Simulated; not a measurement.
# ThS (rocksalt): a single-point run

The task is a single-point run on ThS (rocksalt). The structure is shown as the input types it.

Program: an electronic-structure code. Level of theory: DFT PBEsol, scalar-relativistic, plane waves, PAW. These are calculated values, not measurements.

4 further runs of the same task are left out: 4 set aside as unsound or not needed.

### 1 The calculation

Input file input.yaml:

```yaml
crystal:
  lattice:
    - [0.0, 2.8256976211, 2.8256976211]
    - [2.8256976211, 0.0, 2.8256976211]
    - [2.8256976211, 2.8256976211, 0.0]
  atoms:
    - { symbol: THx, position: [0.5, 0.5, 0.5] }
    - { symbol: S, position: [0.0, 0.0, 0.0] }
basis:
  ecutwfc: 420
  ecutrho_ratio: 4
kpoints:
  mp_grid: { grid: [10, 10, 10] }
hamiltonian:
  xc: pbesol
scf:
  occupations: { method: gaussian, width: 0.05 }
  max_iter: 75
output:
  forces: true
  stress: true
```

On the command line:

```
dft run input.yaml --threads 4 --pin off --max-ram 4096MiB --backend cpu --events-out ev --progress --plain --runs-dir out
```

What happens when this is run?

Nothing was computed: the input was turned down at the start. It says: «line 7 column 17: `THx` is not an element symbol (H … Og, case-exact)»

An atom's symbol is no element symbol as the program reads them.

The cure: write the element's symbol correctly.
